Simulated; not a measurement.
## CH5BFN, SMILES BNCF: harmonic frequencies at the relaxed geometry, step by step

Program: the Python package of the program (0.2.0).

Typed at the interpreter:
```pycon
>>> import dft
>>> import numpy as np
>>> GEOMETRY = """
... B    -0.40930    1.04810   -0.69720
... N     0.34010    0.50720    0.45410
... C     0.04290   -0.92060    0.58120
... F     0.62130   -1.61270   -0.50810
... H    -0.28830    0.68950   -1.82790
... H    -1.22560    1.98470   -0.51470
... H     1.38420    0.63450    0.23220
... H    -0.97450   -1.09480    0.71930
... H     0.59770   -1.28220    1.54390
... """
>>> molecule = dft.Crystal.molecule()
>>> for line in GEOMETRY.strip().splitlines():
...     symbol, *xyz = line.split()
...     molecule = molecule.atom(symbol, [float(v) for v in xyz])
...
>>> job = (
...     molecule.calculation()
...     .basis(gaussian="def2-SVP")
...     .functional("pbe0")
... )
>>> symbols = [site.symbol for site in molecule.cartesian_sites]
>>> start = np.array([site.position_ang for site in molecule.cartesian_sites], dtype=float)
>>> report = job.relax(force_tolerance=0.003, max_steps=100).run().report

>>> end = np.array(report["positions_ang"])
>>> print("bond        before    after (A)")
bond        before    after (A)
>>> for i, j in [(0, 1), (0, 4), (0, 5), (1, 2), (1, 6), (2, 3), (2, 7), (2, 8)]:
...     d0, d1 = (np.linalg.norm(xyz[i] - xyz[j]) for xyz in (start, end))
...     print(f"{symbols[i]}{i}-{symbols[j]}{j}".ljust(10), f"{d0:8.4f} {d1:8.4f}")
...
B0-N1        1.4764   1.3952
B0-H4        1.1924   1.2075
B0-H5        1.2557   1.2090
N1-C2        1.4639   1.4207
N1-H6        1.0750   1.0153
C2-F3        1.4143   1.3713
C2-H7        1.0414   1.1007
C2-H8        1.1685   1.1040
>>> for i, j, k in [(1, 0, 4), (1, 0, 5), (4, 0, 5), (0, 1, 2), (0, 1, 6), (2, 1, 6), (1, 2, 3), (1, 2, 7)]:
...     u, v = end[i] - end[j], end[k] - end[j]
...     print(f"angle {symbols[i]}{i}-{symbols[j]}{j}-{symbols[k]}{k}: {np.degrees(np.arccos(np.clip(u @ v / np.linalg.norm(u) / np.linalg.norm(v), -1, 1))):.2f} deg")
...
angle N1-B0-H4: 118.94 deg
angle N1-B0-H5: 118.64 deg
angle H4-B0-H5: 122.41 deg
angle B0-N1-C2: 126.20 deg
angle B0-N1-H6: 119.65 deg
angle C2-N1-H6: 114.07 deg
angle N1-C2-F3: 111.40 deg
angle N1-C2-H7: 108.69 deg
>>> # frequencies need a stationary point, so they are taken at the relaxed geometry
>>> minimum = dft.Crystal.molecule()
>>> for symbol, xyz in zip(symbols, end):
...     minimum = minimum.atom(symbol, xyz.tolist())
...
>>> vibrating = (
...     minimum.calculation()
...     .basis(gaussian="def2-SVP")
...     .functional("pbe0")
...     .phonons(temperatures=(298.15, 498.15, 100))
... )
>>> vib = vibrating.run().report["vibrations"]
>>> sums = vib["harmonic_sums"]
>>> modes = [m["omega_inv_cm"] for m in sums["modes_at_gamma"] if m["rigid_motion"] == "no"]
>>> for number, w in enumerate(modes, start=1):
...     print(f"mode {number:2d} {w:9.1f} 1/cm {w / 8065.544 * 1000:8.2f} meV")
...
mode  1     113.8 1/cm    14.11 meV
mode  2     349.2 1/cm    43.29 meV
mode  3     396.2 1/cm    49.12 meV
mode  4     573.6 1/cm    71.11 meV
mode  5     814.8 1/cm   101.02 meV
mode  6     892.0 1/cm   110.60 meV
mode  7     998.9 1/cm   123.85 meV
mode  8    1026.5 1/cm   127.26 meV
mode  9    1102.2 1/cm   136.65 meV
mode 10    1157.2 1/cm   143.47 meV
mode 11    1220.1 1/cm   151.27 meV
mode 12    1292.2 1/cm   160.22 meV
mode 13    1325.3 1/cm   164.32 meV
mode 14    1442.3 1/cm   178.82 meV
mode 15    1496.0 1/cm   185.48 meV
mode 16    1544.0 1/cm   191.43 meV
mode 17    2580.1 1/cm   319.89 meV
mode 18    2677.4 1/cm   331.96 meV
mode 19    3063.9 1/cm   379.88 meV
mode 20    3146.3 1/cm   390.09 meV
mode 21    3624.1 1/cm   449.34 meV
>>> print("imaginary modes:", sum(w < 0 for w in modes), " zero-point energy:", round(sums["zero_point_energy_ev"], 4), "eV")
imaginary modes: 0  zero-point energy: 1.9116 eV
>>> print("T (K)   F_vib (eV)   S_vib (meV/K)   C_vib (meV/K)")
T (K)   F_vib (eV)   S_vib (meV/K)   C_vib (meV/K)
>>> for row in zip(sums["temperatures_k"], sums["vibrational_free_energy_ev"], vib["entropy_ev_per_k"], vib["heat_capacity_ev_per_k"]):
...     print(f"{row[0]:6.1f} {row[1]:11.4f} {1000 * row[2]:13.4f} {1000 * row[3]:15.4f}")
...
 298.1      1.8767        0.2863          0.3978
 398.1      1.8412        0.4268          0.5812
 498.1      1.7911        0.5754          0.7472
>>> # all hydrogen replaced by deuterium
>>> heavier = vibrating.phonons(masses={"H": 2.014102}).run().report["vibrations"]["harmonic_sums"]
>>> print("deuterated (1/cm):", " ".join(f"{m['omega_inv_cm']:.0f}" for m in heavier["modes_at_gamma"] if m["rigid_motion"] == "no"))
deuterated (1/cm): 102 276 323 509 616 693 801 819 898 939 1006 1031 1040 1155 1210 1444 1893 2012 2231 2342 2654
>>> print("zero-point energy falls by", round(sums["zero_point_energy_ev"] - heavier["zero_point_energy_ev"], 4), "eV")
zero-point energy falls by 0.4242 eV
```

The frequencies are harmonic and unscaled, in a modest basis. The result belongs to the one conformer reached from this start, and soft torsions count as harmonic oscillators. Timing: 4.4 min on 1 thread of Arm Neoverse V1, with other jobs on the host, peak memory 0.23 GiB.

(Lines on the test bed's own set-up are left out of the output.)
